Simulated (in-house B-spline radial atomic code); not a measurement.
# Rf⁹⁺: density, ELF and screening along the radius

Aim: the shell structure of Rf⁹⁺ in the radial density, the electron localisation function and the screened nuclear charge, under several settings.

Method: several methods, spin-polarised, as named in each step; spherical all-electron atom at the radial basis limit. Code: in-house B-spline radial atomic code version 1.

## 1. The system

| Quantity | Value |
| --- | --- |
| element | rutherfordium (Z = 104) |
| charge | +9 |
| electrons | 95 |
| configuration | [Xe] 4f14 5d9 5f9 6s2 6p6 7p1 |
| nucleus | point (non-relativistic runs) or finite (X2C runs) |

Outer shells as boxes (Hund's rule):

[Xe] 4f14 5d9 5f9 6s2 6p6 7p1
```
[Xe] core
4f [↑↓][↑↓][↑↓][↑↓][↑↓][↑↓][↑↓]
5d [↑↓][↑↓][↑↓][↑↓][↑ ]
5f [↑↓][↑↓][↑ ][↑ ][↑ ][↑ ][↑ ]
6s [↑↓]
6p [↑↓][↑↓][↑↓]
7p [↑ ][  ][  ]
```

Where spins are not typed, each open shell is filled with up spins first.

## 2. Hartree-Fock, X2C, [Xe] 4f14 5d9 5f9 6s2 6p6 7p1

The run's settings:

```ini
Z = 104
electrons = 95.0
configuration = [Xe] 4f14 5d9 5f9 6s2 6p6 7p1
hamiltonian = x2c
method = hf
spin_polarised = True
nucleus = fermi
rms_radius = 5.953235317554127
mass_number = 267
atomic_mass = 267.121787
speed_of_light = 137.035999084
```

Command:

```bash
$ python run_scf.py task.json out
```

The settings of every run stand in task.json; they run in order.

Results of the run (chosen fields of its result record, rounded):

```text
{
  "status": "converged",
  "scf [iteration, energy, orbital gradient]": [
    [1, -38438.4853341, 2.36],
    [2, -38475.7545146, 0.841],
    [3, -38485.3440275, 0.254],
    [4, -38486.0939943, 0.0977],
    [5, -38486.1692826, 0.0246],
    [6, -38486.1787426, 0.00777],
    [7, -38486.1798191, 0.00116],
    [8, -38486.1798263, 0.000173],
    [9, -38486.1798265, 1.19e-05],
    [10, -38486.1798265, 7.03e-07]
  ],
  "energy [hartree]": {"total": -38486.1798265, "kinetic": 51120.970981, "nuclear": -102549.188498, "coulomb": 13538.8110082, "exact_exchange": -596.773317581},
  "orbitals [hartree, bohr; first row names the columns]": [
    ["name", "occ", "eps", "<r>", "<r^2>", "<1/r>", "r_max"],
    ["1s up", 1.0, -5808.4778, 0.010215, 0.0001553, 188.79, 0.0052184],
    ["1s down", 1.0, -5808.4754, 0.010215, 0.0001553, 188.79, 0.0052184],
    ["2s up", 1.0, -1153.3571, 0.045916, 0.0025783, 46.244, 0.039182],
    ["2s down", 1.0, -1153.3304, 0.045915, 0.0025782, 46.245, 0.039182],
    ["2p up", 3.0, -922.19412, 0.044692, 0.0024748, 29.425, 0.034104],
    ["2p down", 3.0, -922.16291, 0.044691, 0.0024746, 29.426, 0.034103],
    ["3s up", 1.0, -310.8461, 0.12121, 0.017, 15.847, 0.11301],
    ["3s down", 1.0, -310.75342, 0.1212, 0.016996, 15.849, 0.113],
    ["3p up", 3.0, -247.60041, 0.12778, 0.019096, 11.502, 0.11807],
    ["3p down", 3.0, -247.48972, 0.12776, 0.019089, 11.504, 0.11806],
    ["3d up", 5.0, -197.85075, 0.11867, 0.016465, 10.094, 0.097891],
    ["3d down", 5.0, -197.71867, 0.11865, 0.016458, 10.095, 0.097877],
    ["4s up", 1.0, -91.395324, 0.26099, 0.077069, 6.5802, 0.25079],
    ["4s down", 1.0, -91.316575, 0.26105, 0.077095, 6.5756, 0.25085],
    ["4p up", 3.0, -70.487767, 0.28451, 0.092125, 5.1369, 0.27207],
    ["4p down", 3.0, -70.416829, 0.28448, 0.092079, 5.1351, 0.27214],
    ["4d up", 5.0, -51.446257, 0.29587, 0.10073, 4.5072, 0.27635],
    ["4d down", 5.0, -51.354501, 0.29602, 0.1008, 4.5029, 0.27654],
    ["5s up", 1.0, -27.313697, 0.52731, 0.31062, 2.9147, 0.50748],
    ["5s down", 1.0, -26.907237, 0.52475, 0.30768, 2.9369, 0.50596],
    ["5p up", 3.0, -20.383299, 0.59259, 0.3936, 2.3554, 0.56538],
    ["5p down", 3.0, -19.843974, 0.59016, 0.39052, 2.3686, 0.56353],
    ["4f up", 7.0, -33.429696, 0.28411, 0.093338, 4.1327, 0.23486],
    ["4f down", 7.0, -33.283775, 0.28446, 0.09353, 4.127, 0.23532],
    ["5d up", 5.0, -13.495871, 0.67403, 0.51339, 1.9824, 0.62762],
    ["5d down", 4.0, -12.905876, 0.67291, 0.5123, 1.9902, 0.62591],
    ["5f up", 7.0, -7.0189083, 0.80828, 0.7514, 1.5883, 0.70849],
    ["5f down", 2.0, -6.6632871, 0.81965, 0.77528, 1.5712, 0.71138],
    ["6s up", 1.0, -8.857176, 1.0564, 1.2395, 1.3361, 1.0092],
    ["6s down", 1.0, -8.6214959, 1.0708, 1.2718, 1.3052, 1.0159],
    ["6p up", 3.0, -6.6050593, 1.2253, 1.6688, 1.087, 1.1625],
    ["6p down", 3.0, -6.4500215, 1.2428, 1.7132, 1.0617, 1.174],
    ["7p up", 1.0, -3.1810021, 2.3596, 6.119, 0.54591, 2.3145]
  ],
  "sum_r [bohr^k]": {"-1": 1056.908, "1": 41.59498, "2": 36.52932},
  "specific_mass_shift [hartree m_e]": -17019.9,
  "radius_at_0.001 [bohr]": 3.449,
  "radius_enclosing_fraction [bohr]": {"0.5": 0.2881, "0.9": 1.013, "0.99": 2.022},
  "slater [hartree]": {
    "F0(5d up,5d up)": 1.3313,
    "F2(5d up,5d up)": 0.70641,
    "F4(5d up,5d up)": 0.48476,
    "F0(5d up,5d down)": 1.3325,
    "F2(5d up,5d down)": 0.70609,
    "F4(5d up,5d down)": 0.48435,
    "F0(5d up,5f up)": 1.2065,
    "F2(5d up,5f up)": 0.61698,
    "F4(5d up,5f up)": 0.41341,
    "G1(5d up,5f up)": 0.76377,
    "G3(5d up,5f up)": 0.48164,
    "G5(5d up,5f up)": 0.34771,
    "F0(5d up,5f down)": 1.1972,
    "F2(5d up,5f down)": 0.60905,
    "F4(5d up,5f down)": 0.40703,
    "F0(5d up,7p up)": 0.48986,
    "F2(5d up,7p up)": 0.092583,
    "G1(5d up,7p up)": 0.018136,
    "G3(5d up,7p up)": 0.019683,
    "F0(5d down,5d down)": 1.3336,
    "F2(5d down,5d down)": 0.70578,
    "F4(5d down,5d down)": 0.48395,
    "F0(5d down,5f up)": 1.2073,
    "F2(5d down,5f up)": 0.61626,
    "F4(5d down,5f up)": 0.41267,
    "F0(5d down,5f down)": 1.1979,
    "F2(5d down,5f down)": 0.60833,
    "F4(5d down,5f down)": 0.40629,
    "G1(5d down,5f down)": 0.7512,
    "G3(5d down,5f down)": 0.47265,
    "G5(5d down,5f down)": 0.34085,
    "F0(5d down,7p up)": 0.48993,
    "F2(5d down,7p up)": 0.092426,
    "F0(5f up,5f up)": 1.1135,
    "F2(5f up,5f up)": 0.57638,
    "F4(5f up,5f up)": 0.38665,
    "F6(5f up,5f up)": 0.28813,
    "F0(5f up,5f down)": 1.106,
    "F2(5f up,5f down)": 0.57104,
    "F4(5f up,5f down)": 0.38251,
    "F6(5f up,5f down)": 0.28482,
    "F0(5f up,7p up)": 0.48181,
    "F2(5f up,7p up)": 0.10952,
    "G2(5f up,7p up)": 0.025994,
    "G4(5f up,7p up)": 0.024791,
    "F0(5f down,5f down)": 1.0986,
    "F2(5f down,5f down)": 0.5659,
    "F4(5f down,5f down)": 0.37854,
    "F6(5f down,5f down)": 0.28165,
    "F0(5f down,7p up)": 0.48112,
    "F2(5f down,7p up)": 0.11085,
    "F0(7p up,7p up)": 0.3802,
    "F2(7p up,7p up)": 0.2144
  }
}
```

Wall time 0.68 s (1 thread, shared host).

radius_at_0.001 is where the density falls to 0.001 electrons per bohr³.

The record's radial tables, every 2nd point:

```tsv
r (bohr)	4πr²n (1/bohr)	ELF	screened charge r·V (e)	reduced gradient s	4πr²(n↑−n↓)
0.00293	154.2	0.9970	101.2	0.7672	0.0001487
0.00461	174.9	0.9847	99.82	0.7664	0.0007952
0.00726	166.9	0.8822	97.85	0.8118	0.002806
0.0114	139.9	0.4448	95.08	0.7519	0.008158
0.0180	146.8	0.3590	91.08	0.3750	0.02127
0.0284	203.5	0.7159	85.52	0.3160	0.05859
0.0446	194.4	0.6028	78.31	0.4828	0.1931
0.0703	172.4	0.3846	69.10	0.2339	0.5263
0.111	203.5	0.6944	57.87	0.3400	1.082
0.174	135.6	0.3267	45.87	0.2538	2.773
0.274	147.8	0.7074	33.53	0.3391	1.386
0.432	61.09	0.3068	23.49	0.3662	2.131
0.680	47.87	0.5864	15.51	0.4067	9.927
1.07	20.45	0.5173	10.93	0.5603	4.276
1.69	3.715	0.2171	9.369	1.494	0.3224
2.65	0.6290	0.2274	9.046	1.742	0.5770
4.18	0.02286	0.02955	9.001	11.39	0.02284
6.58	0.00001	0.00000	9.000	275.7	0.00001
```

## 3. r2SCAN, X2C, [Rn] 5f8 7d1

Changes to the settings of step 2:

```diff
@@ -2,5 +2,5 @@
 electrons = 95.0
-configuration = [Xe] 4f14 5d9 5f9 6s2 6p6 7p1
+configuration = [Rn] 5f8 7d1
 hamiltonian = x2c
-method = hf
+method = r2scan
 spin_polarised = True
```

Result record:

```text
{
  "status": "converged",
  "iterations": 8,
  "energy [hartree]": {"total": -38501.7095961, "kinetic": 51156.1873736, "nuclear": -102593.450422, "coulomb": 13544.6687377, "xc": -609.115285293},
  "orbitals [hartree, bohr; first row names the columns]": [
    ["name", "occ", "eps", "<r>"],
    ["1s up", 1.0, -5772.9933, 0.010222],
    ["1s down", 1.0, -5772.9935, 0.010222],
    ["2s up", 1.0, -1140.1313, 0.04594],
    ["2s down", 1.0, -1140.1295, 0.045939],
    ["2p up", 3.0, -911.32326, 0.044694],
    ["2p down", 3.0, -911.32094, 0.044694],
    ["3s up", 1.0, -304.32076, 0.12128],
    ["3s down", 1.0, -304.24833, 0.12126],
    ["3p up", 3.0, -242.08769, 0.12784],
    ["3p down", 3.0, -242.00968, 0.12782],
    ["3d up", 5.0, -193.2652, 0.11864],
    ["3d down", 5.0, -193.20345, 0.11862],
    ["4s up", 1.0, -87.943584, 0.26106],
    ["4s down", 1.0, -87.912071, 0.26115],
    ["4p up", 3.0, -67.529498, 0.28502],
    ["4p down", 3.0, -67.511239, 0.28507],
    ["4d up", 5.0, -49.092409, 0.29659],
    ["4d down", 5.0, -49.067615, 0.29658],
    ["5s up", 1.0, -25.70133, 0.52618],
    ["5s down", 1.0, -25.513615, 0.52436],
    ["5p up", 3.0, -19.023281, 0.59261],
    ["5p down", 3.0, -18.779133, 0.59085],
    ["4f up", 7.0, -31.730724, 0.28509],
    ["4f down", 7.0, -31.671968, 0.28506],
    ["5d up", 5.0, -12.52295, 0.67368],
    ["5d down", 5.0, -12.251341, 0.67323],
    ["6s up", 1.0, -8.3351913, 1.0536],
    ["6s down", 1.0, -8.1704719, 1.0659],
    ["6p up", 3.0, -6.325599, 1.2266],
    ["6p down", 3.0, -6.2190451, 1.2408],
    ["5f up", 7.0, -6.55451, 0.81519],
    ["5f down", 1.0, -6.2964928, 0.82257],
    ["7d up", 1.0, -2.3890836, 2.804]
  ],
  "sum_r [bohr^k]": {"-1": 1057.432, "1": 41.95586, "2": 38.93931}
}
```

Run time: 0.55 s. Hardware: 1 thread, shared host.

Meta-GGA runs start from a PBE run whose iterations are not counted.

Fields along the radius, from the same record (one point in 4):

```tsv
r (bohr)	4πr²n (1/bohr)	ELF	screened charge r·V (e)	reduced gradient s	4πr²(n↑−n↓)
0.00306	157.1	0.9965	101.1	0.7651	-0.0002810
0.00770	163.7	0.8456	97.54	0.8164	-0.0005445
0.0194	154.5	0.4114	90.28	0.3299	-0.002127
0.0488	183.2	0.5029	76.65	0.4849	0.03058
0.123	186.8	0.6283	55.19	0.4055	1.544
0.309	122.0	0.6314	30.62	0.4547	0.2501
0.776	38.12	0.5123	13.82	0.4813	9.067
1.95	1.328	0.03068	9.320	2.422	0.1111
4.91	0.02161	0.003952	9.001	11.16	0.02161
```

## 4. PBE, non-rel., [Xe] 4f14 5d10 5f9 6s2 6p5 7d1

The run's settings:

```ini
Z = 104
electrons = 95.0
configuration = [Xe] 4f14 5d10 5f9 6s2 6p5 7d1
hamiltonian = nr
method = pbe,pbe
spin_polarised = True
```

Result record:

```text
{
  "status": "converged",
  "iterations": 10,
  "energy [hartree]": {"total": -34313.7341439, "kinetic": 34308.0059429, "nuclear": -80850.57657, "coulomb": 12754.9416269, "xc": -526.105143734},
  "orbitals [hartree, bohr; first row names the columns]": [
    ["name", "occ", "eps", "<r>"],
    ["1s up", 1.0, -4768.376, 0.014528],
    ["1s down", 1.0, -4768.3734, 0.014528],
    ["2s up", 1.0, -852.88059, 0.060525],
    ["2s down", 1.0, -852.87334, 0.060525],
    ["2p up", 3.0, -828.75889, 0.050964],
    ["2p down", 3.0, -828.75309, 0.050964],
    ["3s up", 1.0, -228.28166, 0.14926],
    ["3s down", 1.0, -228.22407, 0.14926],
    ["3p up", 3.0, -216.15799, 0.14111],
    ["3p down", 3.0, -216.10424, 0.14111],
    ["3d up", 5.0, -193.49701, 0.12166],
    ["3d down", 5.0, -193.45616, 0.12165],
    ["4s up", 1.0, -65.769793, 0.31156],
    ["4s down", 1.0, -65.745292, 0.31148],
    ["4p up", 3.0, -59.927231, 0.30908],
    ["4p down", 3.0, -59.901229, 0.30899],
    ["4d up", 5.0, -48.970347, 0.30129],
    ["4d down", 5.0, -48.94019, 0.30119],
    ["5s up", 1.0, -19.348423, 0.61733],
    ["5s down", 1.0, -19.186328, 0.61673],
    ["5p up", 3.0, -16.881704, 0.63472],
    ["5p down", 3.0, -16.717396, 0.63412],
    ["4f up", 7.0, -33.612201, 0.28096],
    ["4f down", 7.0, -33.566971, 0.28088],
    ["5d up", 5.0, -12.441331, 0.67723],
    ["5d down", 5.0, -12.273577, 0.67676],
    ["5f up", 7.0, -6.9002916, 0.79124],
    ["5f down", 2.0, -6.7326978, 0.79287],
    ["6s up", 1.0, -6.7539414, 1.2341],
    ["6s down", 1.0, -6.6348433, 1.2417],
    ["6p up", 3.0, -5.8817244, 1.3107],
    ["6p down", 2.0, -5.7728809, 1.3202],
    ["7d up", 1.0, -2.4213092, 2.7765]
  ],
  "sum_r [bohr^k]": {"-1": 777.4094, "1": 42.9999, "2": 40.2852}
}
```

Wall time 0.29 s (1 thread, shared host).

Fields along the radius, from the same record (one point in 4):

```tsv
r (bohr)	4πr²n (1/bohr)	ELF	screened charge r·V (e)	reduced gradient s	4πr²(n↑−n↓)
0.00305	50.59	0.9976	101.7	0.4423	0.00004
0.00768	124.9	0.9698	98.40	0.5805	0.002990
0.0193	127.3	0.3528	91.50	0.5266	0.03368
0.0485	196.6	0.6616	77.99	0.3900	0.03672
0.122	194.1	0.6586	56.39	0.3206	1.368
0.306	130.9	0.6990	31.40	0.4102	0.2441
0.770	42.01	0.5923	14.03	0.5103	7.623
1.94	1.836	0.08765	9.334	2.039	0.3563
4.87	0.02245	0.004110	9.001	10.90	0.02244
```

## 5. PBE, non-rel., [Xe] 4f14 5d9 5f9 6s2 6p6 7d1

The run's settings:

```ini
Z = 104
electrons = 95.0
configuration = [Xe] 4f14 5d9 5f9 6s2 6p6 7d1
hamiltonian = nr
method = pbe,pbe
spin_polarised = True
```

Result record:

```text
{
  "status": "converged",
  "iterations": 10,
  "energy [hartree]": {"total": -34307.1576738, "kinetic": 34301.439965, "nuclear": -80804.4874801, "coulomb": 12721.292464, "xc": -525.402622719},
  "orbitals [hartree, bohr; first row names the columns]": [
    ["name", "occ", "eps", "<r>"],
    ["1s up", 1.0, -4768.8265, 0.014528],
    ["1s down", 1.0, -4768.8261, 0.014528],
    ["2s up", 1.0, -853.3451, 0.060525],
    ["2s down", 1.0, -853.32557, 0.060524],
    ["2p up", 3.0, -829.22473, 0.050964],
    ["2p down", 3.0, -829.21052, 0.050963],
    ["3s up", 1.0, -228.70931, 0.14926],
    ["3s down", 1.0, -228.64498, 0.14925],
    ["3p up", 3.0, -216.58696, 0.14111],
    ["3p down", 3.0, -216.52733, 0.1411],
    ["3d up", 5.0, -193.9342, 0.12165],
    ["3d down", 5.0, -193.88482, 0.12164],
    ["4s up", 1.0, -66.172081, 0.31152],
    ["4s down", 1.0, -66.141373, 0.31142],
    ["4p up", 3.0, -60.330277, 0.30902],
    ["4p down", 3.0, -60.2974, 0.30892],
    ["4d up", 5.0, -49.376165, 0.30121],
    ["4d down", 5.0, -49.33688, 0.3011],
    ["5s up", 1.0, -19.682682, 0.61547],
    ["5s down", 1.0, -19.478011, 0.61503],
    ["5p up", 3.0, -17.2082, 0.63234],
    ["5p down", 3.0, -17.002138, 0.63204],
    ["4f up", 7.0, -34.019355, 0.28085],
    ["4f down", 7.0, -33.964234, 0.28075],
    ["5d up", 5.0, -12.748854, 0.67308],
    ["5d down", 4.0, -12.542621, 0.67343],
    ["5f up", 7.0, -7.1593789, 0.77898],
    ["5f down", 2.0, -6.9663289, 0.7838],
    ["6s up", 1.0, -6.8489174, 1.2221],
    ["6s down", 1.0, -6.7638591, 1.2312],
    ["6p up", 3.0, -5.9626052, 1.2969],
    ["6p down", 3.0, -5.8899538, 1.3068],
    ["7d up", 1.0, -2.4381445, 2.7567]
  ],
  "sum_r [bohr^k]": {"-1": 776.9662, "1": 43.36123, "2": 41.00091}
}
```

Wall time 0.28 s (1 thread, shared host).

The record's radial tables, every 4th point:

```tsv
r (bohr)	4πr²n (1/bohr)	ELF	screened charge r·V (e)	reduced gradient s	4πr²(n↑−n↓)
0.00305	50.59	0.9976	101.7	0.4423	-0.00004
0.00766	124.8	0.9701	98.42	0.5799	-0.00006
0.0192	127.3	0.3548	91.56	0.5305	0.005721
0.0483	196.6	0.6638	78.09	0.3893	0.2235
0.121	194.9	0.6607	56.67	0.3155	1.375
0.305	131.5	0.7002	31.60	0.4064	0.4438
0.766	41.01	0.5670	14.31	0.5137	9.407
1.92	2.114	0.1202	9.342	1.967	0.08397
4.84	0.02244	0.004075	9.001	10.91	0.02244
```

## 6. The runs side by side

| run | total energy (hartree) | highest level (eV) | radius holding 50 / 90 / 99 % (bohr) | radius at n = 0.001 (bohr) | ELF minima on the full grid (bohr) |
| --- | --- | --- | --- | --- | --- |
| Hartree-Fock, X2C, [Xe] 4f14 5d9 5f9 6s2 6p6 7p1 | -38486.1798 | -86.559 | 0.288 / 1.01 / 2.02 | 3.45 | 0.014, 0.056, 0.17, 0.43, 0.85, 2.1 |
| r2SCAN, X2C, [Rn] 5f8 7d1 | -38501.7096 | -65.010 | 0.288 / 1.01 / 2.15 | 3.89 | 0.015, 0.061, 0.15, 0.39, 0.98, 2.5 |
| PBE, non-rel., [Xe] 4f14 5d10 5f9 6s2 6p5 7d1 | -34313.7341 | -65.887 | 0.297 / 1.01 / 2.21 | 3.87 | 0.019, 0.077, 0.19, 0.49, 0.97, 2.4 |
| PBE, non-rel., [Xe] 4f14 5d9 5f9 6s2 6p6 7d1 | -34307.1577 | -66.345 | 0.297 / 1.04 / 2.21 | 3.85 | 0.019, 0.077, 0.19, 0.48, 0.96, 2.4 |

What this shows: In the first run ELF has 6 minima on the grid, which mark the borders between shells. On the record's full grid the screened charge (r times the electrostatic potential) falls from 103.8 near the nucleus to 9.00 at 8.3 bohr; far out it tends to the net charge, 9. The radius that holds 99 % of the electrons runs from 2.02 bohr (Hartree-Fock, X2C, [Xe] 4f14 5d9 5f9 6s2 6p6 7p1) to 2.21 bohr (PBE, non-rel., [Xe] 4f14 5d9 5f9 6s2 6p6 7d1). The grid is coarse (about 26 % a step), so the places of minima are rough. For X2C runs ELF uses the non-relativistic kinetic energy density, and the fields carry no picture-change correction.
